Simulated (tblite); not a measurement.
**A workflow on CH6FGe2 (SMILES [CH3][Ge]([F])[GeH3])**

We compute a single-point energy (GFN2-xTB), then a single-point energy (GFN2-xTB), then the energy (GFN2-xTB) of CH6FGe2. The setting varied is the electronic temperature. 

Program for the calculation: tblite 0.8.0.

6 further runs of the same task are left out: 6 set aside as unsound or not needed.

### Step 1. The molecule

CH6FGe2: 10 atoms, total charge 0, spin state doublet. SMILES: `[CH3][Ge]([F])[GeH3]`. Geometry: a rough force-field guess.

Bond lengths: C1–Ge2 1.888 Å, Ge2–F3 1.731 Å, Ge2–Ge4 2.386 Å, C1–H5 1.081 Å, C1–H6 1.176 Å, C1–H7 1.108 Å, Ge4–H8 1.574 Å, Ge4–H9 1.605 Å, Ge4–H10 1.481 Å. Some angles: C1–Ge2–F3 108.7°, C1–Ge2–Ge4 110.0°, F3–Ge2–Ge4 108.6°, Ge2–C1–H5 113.6°, Ge2–C1–H6 110.5°, Ge2–C1–H7 111.0°, Ge2–Ge4–H8 107.3°, Ge2–Ge4–H9 108.0°, Ge2–Ge4–H10 112.6°, H5–C1–H6 107.3°.

### Step 2. A single-point energy at GFN2-xTB (electronic temperature 50 K) (run 1)

The input, xtb_job.py:

```python
import json
import numpy as np
from tblite.interface import Calculator

symbols = ["C", "Ge", "F", "Ge", "H", "H", "H", "H", "H", "H"]
numbers = np.array([6, 32, 9, 32, 1, 1, 1, 1, 1, 1])
positions = np.array([
    [-1.117500, 1.290200, 0.051700],
    [0.598100, 0.734400, -0.505800],
    [1.785500, 1.552600, 0.451400],
    [0.842100, -1.615700, -0.174600],
    [-1.320400, 1.087800, 1.094000],
    [-1.248500, 2.447000, -0.111400],
    [-1.907900, 0.820700, -0.566800],
    [-0.271700, -2.325800, -1.030000],
    [0.544600, -1.932600, 1.370000],
    [2.178900, -2.109800, -0.575500],
]) / 0.529177210903

xtb = Calculator("GFN2-xTB", numbers, positions, charge=0, uhf=1)
xtb.set("temperature", 50 * 3.166811563e-6)  # kB T in hartree
sp = xtb.singlepoint()

print(f"Energy: {sp.get('energy') * 27.211386:.8f} eV")
eps = np.atleast_2d(sp.get("orbital-energies")) * 27.211386
occ = np.atleast_2d(sp.get("orbital-occupations"))
filled = occ.sum(axis=0) if eps.shape[0] == 1 else occ[0]
homo = np.nonzero(filled > 0.5)[0].max()
print("  MO   occupation   energy/eV")
for i in range(max(0, homo - 4), min(eps.shape[1], homo + 5)):
    print(f"{i + 1:4d} {filled[i]:10.4f} {eps[0, i]:12.4f}")
mu = sp.get("dipole") * 2.541746
print(f"Dipole moment: {np.linalg.norm(mu):.4f} D, components " + " ".join(f"{c:.4f}" for c in mu))
q = sp.get("charges")
print("Charges:", " ".join(f"{s}{i + 1}={c:+.4f}" for i, (s, c) in enumerate(zip(symbols, q))))
out = {k: np.asarray(sp.get(k)).tolist() for k in ("energy", "gradient", "charges", "dipole", "orbital-energies", "orbital-occupations")}
out.update(symbols=symbols, positions=(positions * 0.529177210903).tolist())
json.dump(out, open("results.json", "w"))
```

On the command line:

```bash
python xtb_job.py
```

The program printed:

```text
------------------------------------------------------------
  cycle        total energy    energy error   density error
------------------------------------------------------------
      1     -13.75015977786  -1.3824148E+01   2.1670940E-01
      2     -13.76756707866  -1.7407301E-02   1.6871937E-01
      3     -13.77071406257  -3.1469839E-03   1.1367493E-01
      4     -13.77218898049  -1.4749179E-03   9.7386595E-02
      5     -13.77458411782  -2.3951373E-03   7.6995736E-02
      6     -13.78527626660  -1.0692149E-02   1.5060362E-02
      7     -13.78567119921  -3.9493261E-04   3.7800904E-03
      8     -13.78566900917   2.1900372E-06   2.2643712E-03
      9     -13.78567142891  -2.4197421E-06   1.1575999E-03
     10     -13.78567357620  -2.1472836E-06   3.3649960E-04
     11     -13.78567368159  -1.0538832E-07   5.1198851E-05
     12     -13.78567368351  -1.9248141E-09   1.1064681E-05
------------------------------------------------------------

 total:                                   0.003 sec
Energy: -375.12728787 eV
  MO   occupation   energy/eV
   9     2.0000     -12.7409
  10     2.0000     -12.3276
  11     2.0000     -12.1748
  12     2.0000     -10.9287
  13     1.0000      -8.7274
  14     0.0000      -4.8020
  15     0.0000      -4.3342
  16     0.0000      -2.9367
  17     0.0000      -2.2869
Dipole moment: 2.6510 D, components -2.2004 -1.3223 -0.6618
Charges: C1=-0.1554 Ge2=+0.2454 F3=-0.2885 Ge4=+0.1050 H5=+0.0605 H6=+0.0452 H7=+0.0469 H8=-0.0333 H9=-0.0301 H10=+0.0043
```

Wall time 0.12 s (1 thread of Arm Neoverse V2, shared host).

### Step 3. A single-point energy at GFN2-xTB (run 2)

xtb_job.py, as its differences from that of step 2:

```diff
@@ -1 +1,2 @@
+# GFN2-xTB single point
 import json
@@ -17,9 +18,9 @@
     [2.178900, -2.109800, -0.575500],
-]) / 0.529177210903
+]) / 0.529177210903  # angstrom to bohr
 
-xtb = Calculator("GFN2-xTB", numbers, positions, charge=0, uhf=1)
-xtb.set("temperature", 50 * 3.166811563e-6)  # kB T in hartree
-sp = xtb.singlepoint()
+tb = Calculator("GFN2-xTB", numbers, positions, charge=0, uhf=1)
+tb.set("temperature", 300 * 3.166811563e-6)
+sp = tb.singlepoint()
 
-print(f"Energy: {sp.get('energy') * 27.211386:.8f} eV")
+print(f"E(total): {sp.get('energy') * 627.5095:.8f} kcal/mol")
 eps = np.atleast_2d(sp.get("orbital-energies")) * 27.211386
@@ -28,7 +29,7 @@
 homo = np.nonzero(filled > 0.5)[0].max()
-print("  MO   occupation   energy/eV")
-for i in range(max(0, homo - 4), min(eps.shape[1], homo + 5)):
-    print(f"{i + 1:4d} {filled[i]:10.4f} {eps[0, i]:12.4f}")
+print(f"HOMO {eps[0, homo]:.4f} eV")
+if homo + 1 < eps.shape[1]:
+    print(f"LUMO {eps[0, homo + 1]:.4f} eV, gap {eps[0, homo + 1] - eps[0, homo]:.4f} eV")
 mu = sp.get("dipole") * 2.541746
-print(f"Dipole moment: {np.linalg.norm(mu):.4f} D, components " + " ".join(f"{c:.4f}" for c in mu))
+print(f"dipole: {np.linalg.norm(mu):.4f} D, components " + " ".join(f"{c:.4f}" for c in mu))
 q = sp.get("charges")
```

On the command line:

```bash
python xtb_job.py
```

The program printed:

```text
------------------------------------------------------------
  cycle        total energy    energy error   density error
------------------------------------------------------------
      1     -13.75015977786  -1.3824148E+01   2.1670940E-01
      2     -13.76756707866  -1.7407301E-02   1.6871937E-01
      3     -13.77071406257  -3.1469839E-03   1.1367493E-01
      4     -13.77218898049  -1.4749179E-03   9.7386595E-02
      5     -13.77458411782  -2.3951373E-03   7.6995736E-02
      6     -13.78527626660  -1.0692149E-02   1.5060362E-02
      7     -13.78567119921  -3.9493261E-04   3.7800904E-03
      8     -13.78566900917   2.1900372E-06   2.2643712E-03
      9     -13.78567142891  -2.4197421E-06   1.1575999E-03
     10     -13.78567357620  -2.1472836E-06   3.3649960E-04
     11     -13.78567368159  -1.0538832E-07   5.1198851E-05
     12     -13.78567368351  -1.9248141E-09   1.1064681E-05
------------------------------------------------------------

 total:                                   0.003 sec
E(total): -8650.64120030 kcal/mol
HOMO -8.7274 eV
LUMO -4.8020 eV, gap 3.9255 eV
dipole: 2.6510 D, components -2.2004 -1.3223 -0.6618
Charges: C1=-0.1554 Ge2=+0.2454 F3=-0.2885 Ge4=+0.1050 H5=+0.0605 H6=+0.0452 H7=+0.0469 H8=-0.0333 H9=-0.0301 H10=+0.0043
```

Wall time 0.12 s (1 thread of Arm Neoverse V2, shared host).

### Step 4. A single-point energy at GFN2-xTB (electronic temperature 1000 K) (run 3)

The input, xtb_job.py:

```python
# GFN2-xTB single point
import json
import numpy as np
from tblite.interface import Calculator
from tblite.interface import symbols_to_numbers

geometry = """
C     -1.117500     1.290200     0.051700
Ge     0.598100     0.734400    -0.505800
F      1.785500     1.552600     0.451400
Ge     0.842100    -1.615700    -0.174600
H     -1.320400     1.087800     1.094000
H     -1.248500     2.447000    -0.111400
H     -1.907900     0.820700    -0.566800
H     -0.271700    -2.325800    -1.030000
H      0.544600    -1.932600     1.370000
H      2.178900    -2.109800    -0.575500
"""
lines = [l.split() for l in geometry.strip().splitlines()]
symbols = [l[0] for l in lines]
numbers = np.array(symbols_to_numbers(symbols))
positions = np.array([l[1:4] for l in lines], float) / 0.529177210903

calc = Calculator("GFN2-xTB", numbers, positions, charge=0, uhf=1)
calc.set("temperature", 1000 * 3.166811563e-6)  # kelvin to hartree
result = calc.singlepoint()

print(f"Energy: {result.get('energy') * 2625.4996:.8f} kJ/mol")
eps = np.atleast_2d(result.get("orbital-energies")) * 27.211386
occ = np.atleast_2d(result.get("orbital-occupations"))
filled = occ.sum(axis=0) if eps.shape[0] == 1 else occ[0]
homo = np.nonzero(filled > 0.5)[0].max()
print("  MO   occupation   energy/eV")
for i in range(max(0, homo - 4), min(eps.shape[1], homo + 5)):
    print(f"{i + 1:4d} {filled[i]:10.4f} {eps[0, i]:12.4f}")
mu = result.get("dipole") * 2.541746
print(f"|mu|: {np.linalg.norm(mu):.4f} D, components " + " ".join(f"{c:.4f}" for c in mu))
q = result.get("charges")
print("Charges:", " ".join(f"{s}{i + 1}={c:+.4f}" for i, (s, c) in enumerate(zip(symbols, q))))
out = {k: np.asarray(result.get(k)).tolist() for k in ("energy", "gradient", "charges", "dipole", "orbital-energies", "orbital-occupations")}
out.update(symbols=symbols, positions=(positions * 0.529177210903).tolist())
json.dump(out, open("results.json", "w"))
```

On the command line:

```bash
python xtb_job.py
```

The program printed:

```text
------------------------------------------------------------
  cycle        total energy    energy error   density error
------------------------------------------------------------
      1     -13.75015985461  -1.3824148E+01   2.1670935E-01
      2     -13.76756675897  -1.7406904E-02   1.6871780E-01
      3     -13.77071258435  -3.1458254E-03   1.1367631E-01
      4     -13.77218906681  -1.4764825E-03   9.7386397E-02
      5     -13.77458457000  -2.3955032E-03   7.6994575E-02
      6     -13.78527635973  -1.0691790E-02   1.5059449E-02
      7     -13.78567121599  -3.9485626E-04   3.7803934E-03
      8     -13.78566902612   2.1898691E-06   2.2645277E-03
      9     -13.78567144735  -2.4212282E-06   1.1575100E-03
     10     -13.78567359417  -2.1468240E-06   3.3650173E-04
     11     -13.78567369956  -1.0538978E-07   5.1203074E-05
     12     -13.78567370149  -1.9259385E-09   1.1065616E-05
------------------------------------------------------------

 total:                                   0.003 sec
Energy: -36194.28078898 kJ/mol
  MO   occupation   energy/eV
   9     2.0000     -12.7409
  10     2.0000     -12.3276
  11     2.0000     -12.1748
  12     2.0000     -10.9287
  13     1.0000      -8.7274
  14     0.0000      -4.8020
  15     0.0000      -4.3342
  16     0.0000      -2.9367
  17     0.0000      -2.2869
|mu|: 2.6510 D, components -2.2004 -1.3223 -0.6618
Charges: C1=-0.1554 Ge2=+0.2454 F3=-0.2885 Ge4=+0.1050 H5=+0.0605 H6=+0.0452 H7=+0.0469 H8=-0.0333 H9=-0.0301 H10=+0.0043
```

It took 0.12 s on 1 thread of Arm Neoverse V2, shared host.

### Step 5. Results

| quantity | value |
| --- | --- |
| run 1, GFN2-xTB: total energy | -13.78567 Eh |
| run 1, GFN2-xTB: dipole moment | 2.65 D |
| run 1, GFN2-xTB: HOMO energy (as the program lists it) | -8.73 eV |
| run 1, GFN2-xTB: LUMO energy (as the program lists it) | -4.80 eV |
| run 1, GFN2-xTB: largest force on an atom | 3.448 eV/Å |

What this shows: The largest force (run 1, GFN2-xTB) is 3.45 eV/Å: the shape isn't a stationary point for this species at this level. The largest force (run 3, GFN2-xTB) is 3.45 eV/Å: the shape isn't a stationary point for this species at this level. The largest force (run 2, GFN2-xTB) is 3.45 eV/Å: the shape isn't a stationary point for this species at this level. Mulliken charges (run 2, GFN2-xTB) run from -0.29 on F3 to +0.25 on Ge2. Mulliken charges (run 3, GFN2-xTB) run from -0.29 on F3 to +0.25 on Ge2.
